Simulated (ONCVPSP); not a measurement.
**Ni: generating and testing an ONCV potential**

Task: generate the file, and judge it by its errors in other configurations, its logarithmic derivatives, its ghosts and its cutoff.

The numbers are computed with ONCVPSP 4.0.1.1 (patched build) (PBE, scalar-relativistic, spin-unpolarised reference atom).

### Step 1. Settings

The settings as typed:

* element: nickel (Ni, Z = 28)
* type: optimised norm-conserving Vanderbilt (ONCV)
* frozen core: [Ar]
* valence charge: 10
* reference configuration: 3d9 4s1
* partial waves: 4s: rc 2.15 bohr, ncon 4, nbas 9, qcut 3.4 1/bohr, 2 projectors, debl 0.7 Ha; p scattering state at 0.02 Ha: rc 1.95 bohr, ncon 4, nbas 8, qcut 5.1 1/bohr, 2 projectors, debl 0.9 Ha; 3d: rc 1.35 bohr, ncon 4, nbas 9, qcut 9.9 1/bohr, 1 projector
* local potential: polynomial inside 0.95 bohr (lpopt 5, dvloc0 0 Ha)
* core correction: Teter function, fcfact 4.5, rcfact 1.3

The outer shells as boxes (Hund's rule for the drawing; the calculation is spin-unpolarised):

```
[Ar] core
3d [↑↓][↑↓][↑↓][↑↓][↑ ]
4s [↑ ]
```

An earlier all-electron run gives the scale for the radii.

All-electron outer shells of the reference configuration (PBE, scalar-relativistic, ld1.x):

```csv
shell,level (eV),outermost node (bohr),outermost maximum (bohr)
3p,-66.47,0.27,0.65
3d,-4.64,–,0.64
4s,-4.49,0.93,2.35
4p,-0.75,1.02,3.69
```

### Step 2. Generating the potential

Contents of Ni.dat:

```
# ATOM AND REFERENCE CONFIGURATION
# atsym  z   nc   nv     iexc    psfile
  Ni 28.00    5    2        4      upf
#
#   n    l    f
    1    0    2.00
    2    0    2.00
    2    1    6.00
    3    0    2.00
    3    1    6.00
    3    2    9.00
    4    0    1.00
#
# PSEUDOPOTENTIAL AND OPTIMIZATION
# lmax
    2
#
#   l,   rc,      ep,       ncon, nbas, qcut
    0    2.15    0.00    4    9    3.40
    1    1.95    0.02    4    8    5.10
    2    1.35    0.00    4    9    9.90
#
# LOCAL POTENTIAL
# lloc, lpopt,  rc(5),   dvloc0
    4    5    0.95    0.00
#
# VANDERBILT-KLEINMAN-BYLANDER PROJECTORs
# l, nproj, debl
    0    2    0.70
    1    2    0.90
    2    1    2.80
#
# MODEL CORE CHARGE
# icmod, fcfact, rcfact
    3    4.50    1.30
#
# LOG DERIVATIVE ANALYSIS
# epsh1, epsh2, depsh
   -2.00    5.00    0.02
#
# OUTPUT GRID
# rlmax, drl
    6.00    0.01
#
# TEST CONFIGURATIONS
# ncnf
    4
# nvcnf
#   n    l    f
    2
    3    2    8.00
    4    0    2.00
#
    2
    3    2    8.00
    4    0    1.00
#
    2
    3    2    8.00
    4    0    0.00
#
    3
    3    2    8.00
    4    0    0.00
    4    1    2.00
#
```

Launch:

```console
oncvpsp.x < Ni.dat > Ni.out
```

What the program wrote to Ni.out (without the consistency checks and plot data):

```text
ONCVPSP  (Optimized Norm-Conservinng Vanderbilt PSeudopotential)
scalar-relativistic version 4.0.1.1, modified

#   n    l    f        energy (Ha)
    1    0    2.00    -3.0161056E+02
    2    0    2.00    -3.5877781E+01
    2    1    6.00    -3.0839746E+01
    3    0    2.00    -3.8957540E+00
    3    1    6.00    -2.4427386E+00
    3    2    9.00    -1.7070397E-01
    4    0    1.00    -1.6510629E-01

Reference configufation results
  iterations    33
  all-electron total energy (Ha)   -1.52059584D+03

Begin loop to  construct optimized pseudo wave functions
and semi-local pseudopoentials for all angular momenta

   Wellstate for l =  0  n =  5
     eigenvalue =   0.5349
     asymptotic potential =   1.0349
     half-point radius =  4.9489

Calculating optimized projector #   1

 for l=   0

    Fraction of norm inside rc  0.262257
    Optimizing pswf for qcut=   3.40 a_B^-1,  ecut=   5.78 Ha
    Residual kinetic energy error=  2.05D-04 Ha

    Energy error per electron        Cutoff
         Ha          eV             Ha
         0.01000     0.27211        2.73
         0.00100     0.02721        4.66
         0.00010     0.00272        8.49
         0.00001     0.00027       43.56

Calculating optimized projector #   2

 for l=   0

    Fraction of norm inside rc  0.206211
    Optimizing pswf for qcut=   3.40 a_B^-1,  ecut=   5.78 Ha
    Residual kinetic energy error=  5.02D-04 Ha

    Energy error per electron        Cutoff
         Ha          eV             Ha
         0.01000     0.27211        3.51
         0.00100     0.02721        5.29
         0.00010     0.00272       11.63
         0.00001     0.00027       58.42

   Wellstate for l =  1  n =  4
     eigenvalue =   0.0200
     asymptotic potential =   0.5200
     half-point radius =  7.4847

   Wellstate for l =  1  n =  5
     eigenvalue =   0.9200
     asymptotic potential =   1.4200
     half-point radius =  4.4673

Calculating optimized projector #   1

 for l=   1

    Fraction of norm inside rc  0.086141
    Optimizing pswf for qcut=   5.09 a_B^-1,  ecut=  12.96 Ha
    Residual kinetic energy error=  4.90D-05 Ha

    Energy error per electron        Cutoff
         Ha          eV             Ha
         0.01000     0.27211        0.81
         0.00100     0.02721        2.20
         0.00010     0.00272       11.28
         0.00001     0.00027       46.23

Calculating optimized projector #   2

 for l=   1

    Fraction of norm inside rc  0.181405
    Optimizing pswf for qcut=   5.09 a_B^-1,  ecut=  12.96 Ha
    Residual kinetic energy error=  1.92D-03 Ha

    Energy error per electron        Cutoff
         Ha          eV             Ha
         0.01000     0.27211        8.14
         0.00100     0.02721       15.09
         0.00010     0.00272       64.16
         0.00001     0.00027       75.46

Calculating optimized projector #   1

 for l=   2

    Fraction of norm inside rc  0.736422
    Optimizing pswf for qcut=   9.89 a_B^-1,  ecut=  48.88 Ha
    Residual kinetic energy error=  2.73D-04 Ha

    Energy error per electron        Cutoff
         Ha          eV             Ha
         0.01000     0.27211       38.61
         0.00100     0.02721       45.02
         0.00010     0.00272       89.75
         0.00001     0.00027      217.95

Construct Vanderbilt / Kleinmman-Bylander projectors

B matrix Hermiticity error, ll=   0
   1   2    2.3534E-05

  Orthonormal projector coefficients  7.0681E+00  5.4599E-01

B matrix Hermiticity error, ll=   1
   1   2    2.2586E-05

  Orthonormal projector coefficients -9.1359E+00  2.5022E+00

Model core correction analysis
  based on d2Exc/dn_idn_j

d2excae - all-electron derivatives

   -2.405483D-02   -7.623607D-03
   -7.621306D-03   -3.448210D-02

d2excps - pseudofunction derivatives with no core correction

   -3.911216D-02   -8.206362D-03
   -8.203348D-03   -3.559103D-02

rms 2nd derivative error    7.560279E-03

rmatch, rhocmatch    0.8080   15.5518

Teter function model core charge with specified parameters

d2excps - pseudofunction derivatives with core correction

   -2.895768D-02   -8.036143D-03
   -8.033107D-03   -3.550619D-02

rms 2nd derivative error    2.521236E-03

Pseudoatom total energy  -37.476006

Diagnostic tests using Vanderbilt-Kleinman-Bylander pseudopotentials
  1 or more projectors used as specified by nproj input data

   l    rcore       rmatch      e in        delta e   norm test  slope test

   0   2.1550744   2.2205071  -0.1651063  -0.0000004   1.0000161   1.0000020
   0   2.1550744   2.2205071   0.5348937   0.0000014   1.0000847   1.0000847

   1   1.9583692   2.0178295   0.0200000   0.0000026   1.0001171   1.0001171
run_diag: lschvkbbe ERROR   2   2   1  60  9.20000000E-01  7.78000000E-01
   1   1.9583692   2.0178295   0.9200000  -0.1420000   0.0031129   0.0052452

   2   1.3515116   1.3925464  -0.1707040  -0.0000034   0.9999996   1.0000047

 Testing for bound ghosts
   n   l    E NL Schr. Eq   E Basis Diag.   E Cutoff

       0                       -3.367900     74.64  WARNING - GHOST(-)
   1   0       -0.165107       -0.155155     74.64

       1                       -1.663725     78.07  WARNING - GHOST(-)
   2   1       -0.027648        0.045105     78.07

   3   2       -0.170707       -0.164304    188.62

 Testing for highly-localized positive-energy ghosts
       l    <radius>/rc     E Basis Diag.   E Cutoff

       1        0.872467        5.520633     78.07  WARNING - GHOST(+)

Test configuration 0

   n   l     f        eae           eps        diff
   1   0  2.0000 -301.61056432
   2   0  2.0000  -35.87778085
   2   1  6.0000  -30.83974589
   3   0  2.0000   -3.89575397
   3   1  6.0000   -2.44273859
   3   2  9.0000   -0.17070397   -0.17070740   -3.43D-06
   4   0  1.0000   -0.16510629   -0.16510669   -3.94D-07

    Total energies and differences
      AE_ref= -1.52059584D+03  AE_tst= -1.52059584D+03  dif=  0.00D+00
      PS_ref= -3.74760056D+01  PS_tst= -3.74760056D+01  dif=  9.24D-14
      PSP excitation error= -9.24D-14

Test configuration 1

   n   l     f        eae           eps        diff
   1   0  2.0000 -301.79302479
   2   0  2.0000  -36.08165790
   2   1  6.0000  -31.04152425
   3   0  2.0000   -4.08135507
   3   1  6.0000   -2.62346029
   3   2  8.0000   -0.32611809   -0.33315598   -7.04D-03
   4   0  2.0000   -0.20737762   -0.20638866    9.89D-04

    Total energies and differences
      AE_ref= -1.52059584D+03  AE_tst= -1.52053716D+03  dif=  5.87D-02
      PS_ref= -3.74760056D+01  PS_tst= -3.74140404D+01  dif=  6.20D-02
      PSP excitation error= -3.29D-03

Test configuration 2

   n   l     f        eae           eps        diff
   1   0  2.0000 -302.12970706
   2   0  2.0000  -36.41105929
   2   1  6.0000  -31.37153017
   3   0  2.0000   -4.41610021
   3   1  6.0000   -2.95872329
   3   2  8.0000   -0.65871516   -0.66407977   -5.36D-03
   4   0  1.0000   -0.48450941   -0.48258632    1.92D-03

    Total energies and differences
      AE_ref= -1.52059584D+03  AE_tst= -1.52019455D+03  dif=  4.01D-01
      PS_ref= -3.74760056D+01  PS_tst= -3.70727576D+01  dif=  4.03D-01
      PSP excitation error= -1.96D-03

Test configuration 3

   n   l     f        eae           eps        diff
   1   0  2.0000 -302.52322818
   2   0  2.0000  -36.79354193
   2   1  6.0000  -31.75492161
   3   0  2.0000   -4.80484065
   3   1  6.0000   -3.34774717
   3   2  8.0000   -1.04241554   -1.04418011   -1.76D-03

    Total energies and differences
      AE_ref= -1.52059584D+03  AE_tst= -1.51955692D+03  dif=  1.04D+00
      PS_ref= -3.74760056D+01  PS_tst= -3.64384027D+01  dif=  1.04D+00
      PSP excitation error=  1.31D-03

Test configuration 4

   n   l     f        eae           eps        diff
   1   0  2.0000 -301.92839174
   2   0  2.0000  -36.20926496
   2   1  6.0000  -31.16957158
   3   0  2.0000   -4.21639397
   3   1  6.0000   -2.75883772
   3   2  8.0000   -0.45732459   -0.46564970   -8.33D-03
   4   1  2.0000   -0.10355296   -0.10322773    3.25D-04

    Total energies and differences
      AE_ref= -1.52059584D+03  AE_tst= -1.52018794D+03  dif=  4.08D-01
      PS_ref= -3.74760056D+01  PS_tst= -3.70654721D+01  dif=  4.11D-01
      PSP excitation error= -2.64D-03
```

It took 4.6 s on 1 thread of Neoverse-N1, shared host.

All-electron and pseudo partial waves u(r) = r·R(r), from the program's wave files:

```csv
r (bohr),4s AE,4s PS,3d AE,3d PS
0.108,0.0954,0.0066,0.1063,0.0152
0.215,0.1197,0.0152,0.3853,0.1074
0.322,-0.0503,0.0271,0.6515,0.3054
0.430,-0.1955,0.0434,0.8309,0.5774
0.538,-0.2507,0.0647,0.9204,0.8426
0.645,-0.2284,0.0911,0.9423,1.0197
0.752,-0.1577,0.1234,0.9222,1.0752
0.860,-0.0624,0.1618,0.8784,1.0259
0.968,0.0402,0.2052,0.8236,0.9184
1.075,0.1391,0.2517,0.7657,0.8043
1.182,0.2300,0.2998,0.7082,0.7154
1.290,0.3113,0.3486,0.6526,0.6528
1.398,0.3813,0.3968,0.6006,0.6007
1.505,0.4396,0.4429,0.5531,0.5531
1.612,0.4877,0.4860,0.5094,0.5094
1.720,0.5267,0.5244,0.4691,0.4691
1.828,0.5572,0.5559,0.4323,0.4323
1.935,0.5800,0.5796,0.3991,0.3991
2.042,0.5963,0.5962,0.3689,0.3689
2.150,0.6069,0.6069,0.3409,0.3409
2.258,0.6126,0.6126,0.3154,0.3154
2.365,0.6139,0.6139,0.2923,0.2923
2.472,0.6117,0.6117,0.2711,0.2711
2.580,0.6063,0.6063,0.2514,0.2514
2.688,0.5983,0.5983,0.2333,0.2333
2.795,0.5882,0.5882,0.2168,0.2168
```

Densities times 4π (e/bohr³); a dash where the program caps the true core:

```csv
r (bohr),pseudo valence,true core,model core
0.108,0.1813,–,67.68
0.322,8.1,–,51.85
0.538,22.09,40.53,29.85
0.752,18.43,19.9,12.6
0.968,8.148,7.147,3.581
1.182,3.362,2.324,0.6003
1.398,1.742,0.7259,0.03488
1.612,0.9898,0.2288,0.0002748
1.828,0.596,0.07202,0.001146
2.042,0.3789,0.02322,3.608e-05
2.258,0.2492,0.007519,6.239e-05
2.472,0.1695,0.002491,2.2e-05
2.688,0.1174,0.000827,1.851e-06
```

### Step 3. The configuration tests of the same run

Excitation and ionisation energies from 3d9 4s1, with the error of the potential.

```tsv
valence configuration	charge	ΔE all-electron (eV)	error AE − PS (meV)
3d8 4s2	0	1.597	-90
3d8 4s1	+1	10.920	-53
3d8 4s0	+2	28.270	+36
3d8 4s0 4p2	0	11.099	-72
```

### Step 4. Does it scatter like the atom?

Taken from the files of the generation run. The phase is arctan(r·R′/R) of the radial function R, unwrapped, with energies in Ha. A pole is an energy at which the radial function vanishes at the test radius. The pseudo phase is shifted by a multiple of π to meet the all-electron one at the reference energy. Levels narrower than the energy grid can be missing from the poles. The last column is the largest difference on the grid between −0.5 and +0.5 Ha.

| channel | radius (bohr) | reference (Ha) | poles AE | poles PS | window around the reference with phases within 0.05 rad (Ha) | largest difference near zero (rad) |
| --- | --- | --- | --- | --- | --- | --- |
| s | 2.18 | -0.17 | 1.48 | 1.48 | below 3.0 | 0.000 |
| p | 1.98 | 0.02 | 2.89 | -1.64, 2.92 | -1.4 to 4.5 | 0.001 |
| d | 1.37 | -0.17 | 0.61 | 0.64 | below 1.7 | 0.006 |

Phases (rad) along the scan:

```csv
E (Ha),d AE,d PS,p AE,p PS
-1.98,0.973,0.983,1.291,4.307
-1.62,0.842,0.856,1.223,1.448
-1.26,0.608,0.627,1.149,1.170
-0.90,0.145,0.166,1.044,1.050
-0.54,-0.574,-0.566,0.870,0.871
-0.18,-1.108,-1.108,0.537,0.538
0.18,-1.385,-1.382,-0.077,-0.077
0.54,-1.547,-1.538,-0.720,-0.720
0.90,-1.661,-1.643,-1.080,-1.080
1.26,-1.755,-1.726,-1.267,-1.267
1.62,-1.847,-1.800,-1.377,-1.377
1.98,-1.949,-1.875,-1.451,-1.450
2.34,-2.076,-1.957,-1.506,-1.504
2.70,-2.253,-2.056,-1.550,-1.547
3.06,-2.518,-2.182,-1.589,-1.586
3.42,-2.908,-2.353,-1.627,-1.623
3.78,-3.374,-2.593,-1.666,-1.664
4.14,-3.766,-2.914,-1.713,-1.719
4.50,-4.029,-3.286,-1.773,-1.822
4.86,-4.198,-3.624,-1.863,-2.295
```

### Step 5. Plane-wave cutoff and ghosts

From the same output: the cutoffs (Ha) at which the residual kinetic energy of the hardest occupied pseudo-wave falls to 1 and 0.1 mHa per electron are 45 Ha and 90 Ha.

The program's own ghost test: GHOST(-) flagged for s at -91.6 eV, p at -45.3 eV; GHOST(+) flagged for p at 150.2 eV.

Cutoff (Ha) at which the first wave of each channel reaches a given error (Ha per electron):

```csv
error,s,p,d
1.0e-02,2.7,0.8,38.6
3.2e-03,3.7,1.1,42.1
1.0e-03,4.7,2.2,45.0
3.2e-04,5.5,8.2,48.9
1.0e-04,8.5,11.3,89.8
3.2e-05,20.6,19.1,162.6
1.0e-05,43.6,46.2,218.0
```

### Step 6. What came out

| quantity | value |
| --- | --- |
| cutoffs for 1 and 0.1 mHa per electron, occupied waves | 45 Ha and 90 Ha |
| bound ghosts | s at -91.65 eV, p at -45.27 eV |
| GHOST(+) flags | p at 150 eV |
| largest test error (AE − PS) | -90 meV, for 3d8 4s2 |
| largest phase difference near zero energy, channels read | 0.006 rad |
| rms error of d²Exc/dn², without and with the model core | 7.56 and 2.52 mHa |

What this shows: It has a bound ghost (s, p), a state that the atom doesn't have, and that rules the file out. The worst unpolarised test, 3d8 4s2, is off by 90 meV on 1.6 eV; by total energies transferability rates as fair. It counts as hard, with 45 Ha needed at the looser tolerance. At the looser tolerance the 3d wave is the slowest; 4s needs 5 Ha. Near zero energy the phases of the channels with partial waves agree within 0.006 rad. The pseudo curves have a pole with no partner nearby in the atom's: p at -1.64 Ha. The program also flags highly localised states, GHOST(+) (p). These are tests on the free atom; a crystal test is still owed.
